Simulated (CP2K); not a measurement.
# PM6 run of CH5O2Si (SMILES CO[SiH2][O])

Aim: the energy difference between two shapes of CH5O2Si at PM6, from 2 runs. 

Program for the calculation: CP2K 2026.2.

2 further runs of the same task are left out: 1 that didn't finish, 1 set aside as unsound or not needed.

### 1 The system as given

CH5O2Si has 9 atoms, charge 0, and is taken as a doublet. SMILES: `CO[SiH2][O]`. The shape is that of a GFN2-xTB optimisation. This is one conformer, not always the lowest.

Bond lengths: C1–O2 1.387 Å, O2–Si3 1.624 Å, Si3–O4 1.525 Å, C1–H5 1.092 Å, C1–H6 1.095 Å, C1–H7 1.094 Å, Si3–H8 1.501 Å, Si3–H9 1.500 Å. Some angles: C1–O2–Si3 135.1°, O2–Si3–O4 116.8°, O2–C1–H5 108.2°, O2–C1–H6 111.2°, O2–C1–H7 111.2°, O2–Si3–H8 107.0°, O2–Si3–H9 107.0°, O4–Si3–H8 114.3°, O4–Si3–H9 114.4°, H5–C1–H6 108.9°.

### 2 Energy and gradient at PM6

molecule.xyz reads:

```xyz
9

C      0.079130     1.395550     0.182600
O      0.636410     0.125280     0.208200
Si     0.102800    -1.371520    -0.125080
O      1.100250    -2.512150     0.048540
H      0.843640     2.110560     0.493430
H     -0.262740     1.657170    -0.823720
H     -0.772070     1.467430     0.866860
H     -1.182830    -1.556220     0.626450
H     -0.544580    -1.316090    -1.477280
```

run.inp reads:

```
&GLOBAL
   PROJECT_NAME run
   RUN_TYPE ENERGY_FORCE
   PRINT_LEVEL MEDIUM
&END GLOBAL
&FORCE_EVAL
   METHOD QS
   &DFT
      CHARGE 0
      MULTIPLICITY 2
      UKS T
      &QS
         METHOD PM6
         EPS_DEFAULT 1.0E-10
         &SE
            &COULOMB
               CUTOFF [angstrom] 50
               RC_RANGE [angstrom] 0
            &END COULOMB
            &EXCHANGE
               CUTOFF [angstrom] 50
               RC_RANGE [angstrom] 0
            &END EXCHANGE
         &END SE
      &END QS
      &POISSON
         PERIODIC NONE
         POISSON_SOLVER ANALYTIC
      &END POISSON
      &SCF
         SCF_GUESS ATOMIC
         EPS_SCF 1.0E-06
         MAX_SCF 80
         ADDED_MOS 4
         &DIAGONALIZATION
            ALGORITHM STANDARD
         &END DIAGONALIZATION
         &MIXING
            METHOD DIRECT_P_MIXING
            ALPHA 0.4
         &END MIXING
      &END SCF
      &PRINT
         &MOMENTS
            PERIODIC F
            REFERENCE COM
            MAX_MOMENT 1
         &END MOMENTS
         &MO ON
            ENERGIES T
            OCCUPATION_NUMBERS T
            NDIGITS 6
            &EACH
               QS_SCF 0
            &END EACH
            ADD_LAST NUMERIC
         &END MO
         &HIRSHFELD OFF
         &END HIRSHFELD
      &END PRINT
   &END DFT
   &SUBSYS
      &CELL
         ABC [angstrom] 18.3 20.6 18.3
         PERIODIC NONE
      &END CELL
      &TOPOLOGY
         COORD_FILE_NAME molecule.xyz
         COORD_FILE_FORMAT XYZ
         &CENTER_COORDINATES
         &END CENTER_COORDINATES
      &END TOPOLOGY
   &END SUBSYS
   &PRINT
      &FORCES ON
      &END FORCES
   &END PRINT
&END FORCE_EVAL
```

On the command line:

```
$ OMP_NUM_THREADS=1 cp2k.psmp -i run.inp > run.out 2>&1
```

Log:

```text
CP2K| version string:                                       CP2K version 2026.2
[...]
 GLOBAL| Method name                                                        CP2K
[...]
 GLOBAL| Run type                                                   ENERGY_FORCE
[...]
                             - Atoms:                                          9
[...]
                             - Spherical basis functions:                     26
[...]
 Number of electrons:                                                         13
[...]
     1 P_Mix/Diag. 0.40E+00    0.0     0.39141248       -25.2287218187 -2.52E+01
[...]
    23 DIIS/Diag.  0.16E-06    0.0     0.00000090       -31.0607229689 -8.46E-12
  *** SCF run converged in    23 steps ***
  Core-core repulsion energy [eV]:                           1418.86906988061264
  Core Hamiltonian energy [eV]:                             -1405.27000728571102
  Two-electron integral energy [eV]:                        -1717.60863632576911
  Electronic energy [eV]:                                   -2264.07432544859557
  Total energy [eV]:                                         -845.20525556798293
  Atomic reference energy [eV]:                               842.69202643234075
  Heat of formation [kcal/mol]:                               -57.95644528687716
[...]
 SE_DIPOLE| Moment [Debye]          4.90641646      -4.63632780       0.95970768
 SE_DIPOLE| Derivative [a.u.]       0.00000000       0.00000000       0.00000000
 ENERGY| Total FORCE_EVAL ( QS ) energy [hartree]            -31.060722968868532
 FORCES| Atomic forces [hartree/bohr]
 FORCES|   Atom     x               y               z               |f|
 FORCES|      1 -6.06952875E-03  2.40281481E-02  8.91191680E-04   2.47988972E-02
 FORCES|      2 -1.23902762E-02 -1.33239476E-02 -5.26795679E-03   1.89419611E-02
 FORCES|      3  6.09802074E-02 -1.37703868E-02  1.68690979E-02   6.47516464E-02
 FORCES|      4 -3.83817598E-02  2.00516277E-02 -9.38267794E-03   4.43087113E-02
 FORCES|      5  6.72786078E-03  1.38119566E-03  2.16783571E-03   7.20217494E-03
 FORCES|      6  1.02399178E-03 -7.90885696E-04 -4.93977268E-03   5.10640906E-03
 FORCES|      7 -1.82373357E-03 -1.85371070E-03  4.42582083E-03   5.13323850E-03
 FORCES|      8 -4.70243603E-03 -7.71890479E-03 -3.54563862E-03   9.70906530E-03
 FORCES|      9 -5.36432570E-03 -8.00313584E-03 -1.21790004E-03   9.71130547E-03
 FORCES| Sum    -2.49800181E-16  6.93889390E-17  2.35922393E-16
 FORCES| Total atomic force                                       3.50534350E-16
[...]
```

Run time: 0.48 s. Hardware: 1 thread of Arm Neoverse N1, shared host; peak memory 0.14 GiB.

### 3 The distorted shape, same level

molecule.xyz reads:

```xyz
9

C      0.065089     1.395316     0.181953
O      0.641848     0.126283     0.193227
Si     0.089385    -1.357866    -0.105894
O      1.096517    -2.517368     0.098700
H      0.859101     2.121608     0.497867
H     -0.284562     1.667625    -0.824757
H     -0.795541     1.484520     0.829097
H     -1.181166    -1.543305     0.616127
H     -0.556889    -1.313067    -1.448689
```

run.inp reads:

```
&GLOBAL
  PROJECT_NAME run
  RUN_TYPE ENERGY_FORCE
  PRINT_LEVEL MEDIUM
&END

&FORCE_EVAL
  METHOD QS
  &DFT
    CHARGE 0
    MULTIPLICITY 2
    UKS T
    &QS
      METHOD PM6
      EPS_DEFAULT 1.0E-10
      &SE
        &COULOMB
          CUTOFF [angstrom] 50
          RC_RANGE [angstrom] 0
        &END
        &EXCHANGE
          CUTOFF [angstrom] 50
          RC_RANGE [angstrom] 0
        &END
      &END
    &END
    # isolated system
    &POISSON
      PERIODIC NONE
      POISSON_SOLVER ANALYTIC
    &END
    # SCF settings
    &SCF
      SCF_GUESS ATOMIC
      EPS_SCF 1.0E-06
      MAX_SCF 80
      ADDED_MOS 4
      &DIAGONALIZATION
        ALGORITHM STANDARD
      &END
      &MIXING
        METHOD DIRECT_P_MIXING
        ALPHA 0.4
      &END
    &END
    # extra output
    &PRINT
      &MOMENTS
        PERIODIC F
        REFERENCE COM
        MAX_MOMENT 1
      &END
      &MO ON
        ENERGIES T
        OCCUPATION_NUMBERS T
        NDIGITS 6
        &EACH
          QS_SCF 0
        &END
        ADD_LAST NUMERIC
      &END
      &HIRSHFELD OFF
      &END
    &END
  &END
  &SUBSYS
    # vacuum box
    &CELL
      ABC [angstrom] 18.3 20.6 18.3
      PERIODIC NONE
    &END
    &TOPOLOGY
      COORD_FILE_NAME molecule.xyz
      COORD_FILE_FORMAT XYZ
      &CENTER_COORDINATES
      &END
    &END
  &END
  &PRINT
    &FORCES ON
    &END
  &END
&END
```

On the command line:

```
$ OMP_NUM_THREADS=1 cp2k.psmp -i run.inp > run.out 2>&1
```

Log:

```text
CP2K| version string:                                       CP2K version 2026.2
[...]
 GLOBAL| Method name                                                        CP2K
[...]
 GLOBAL| Run type                                                   ENERGY_FORCE
[...]
                             - Atoms:                                          9
[...]
                             - Spherical basis functions:                     26
[...]
 Number of electrons:                                                         13
[...]
     1 P_Mix/Diag. 0.40E+00    0.0     0.39348099       -25.2508461310 -2.53E+01
[...]
    23 DIIS/Diag.  0.11E-06    0.0     0.00000065       -31.0572784197 -1.12E-11
  *** SCF run converged in    23 steps ***
  Core-core repulsion energy [eV]:                           1416.81809324081860
  Core Hamiltonian energy [eV]:                             -1404.73204123919527
  Two-electron integral energy [eV]:                        -1714.39515323812270
  Electronic energy [eV]:                                   -2261.92961785825628
  Total energy [eV]:                                         -845.11152461743802
  Atomic reference energy [eV]:                               842.69202643234075
  Heat of formation [kcal/mol]:                               -55.79495804725129
[...]
 SE_DIPOLE| Moment [Debye]          4.85677886      -4.79991847       1.13623714
 SE_DIPOLE| Derivative [a.u.]       0.00000000       0.00000000       0.00000000
 ENERGY| Total FORCE_EVAL ( QS ) energy [hartree]            -31.057278419666257
 FORCES| Atomic forces [hartree/bohr]
 FORCES|   Atom     x               y               z               |f|
 FORCES|      1  8.39843910E-03  3.13052881E-02 -3.91662505E-03   3.26480443E-02
 FORCES|      2 -1.45256334E-02 -1.28964386E-03 -3.58163359E-03   1.50161681E-02
 FORCES|      3  7.03983570E-02 -2.73285434E-02  2.01978935E-02   7.81711766E-02
 FORCES|      4 -4.47947886E-02  2.73350458E-02 -1.18130969E-02   5.37896558E-02
 FORCES|      5 -4.09838072E-03 -7.32853868E-03 -1.26683947E-03   8.49170689E-03
 FORCES|      6  4.07842493E-03 -1.83507723E-03 -3.79903783E-03   5.86802750E-03
 FORCES|      7 -4.19295228E-03 -4.07979005E-03  1.06299579E-02   1.21334884E-02
 FORCES|      8 -8.69734334E-03 -8.69383605E-03 -1.10792201E-03   1.23472287E-02
 FORCES|      9 -6.56612278E-03 -8.08490466E-03 -5.34269652E-03   1.17057276E-02
 FORCES| Sum     5.55111512E-17  8.46545056E-16 -3.74700271E-16
 FORCES| Total atomic force                                       9.27426716E-16
[...]
```

It took 0.48 s on 1 thread of Arm Neoverse N1, shared host; peak memory 0.14 GiB.

### 4 Outcome

At PM6:

| quantity | value |
| --- | --- |
| first shape: total energy | -31.06072 Eh |
| first shape: dipole moment | 6.82 D |
| first shape: HOMO energy (highest over α and β) | -10.92 eV |
| first shape: LUMO energy (lowest over α and β) | -4.48 eV |
| first shape: heat of formation at this unrelaxed shape | -58.0 kcal/mol |
| first shape: largest force on an atom | 3.330 eV/Å |
| distorted shape: total energy | -31.05728 Eh |
| distorted shape: dipole moment | 6.92 D |
| distorted shape: HOMO energy (highest over α and β) | -10.93 eV |
| distorted shape: LUMO energy (lowest over α and β) | -4.50 eV |
| distorted shape: heat of formation at this unrelaxed shape | -55.8 kcal/mol |
| distorted shape: largest force on an atom | 4.020 eV/Å |
| energy change with the atoms displaced | 0.094 eV |

In words: With the atoms displaced the energy rises by 0.09 eV (2.2 kcal/mol). The first shape isn't relaxed at this level, so the change isn't measured from a minimum. The largest force (first shape) is 3.33 eV/Å: the shape isn't a stationary point for this species at this level.
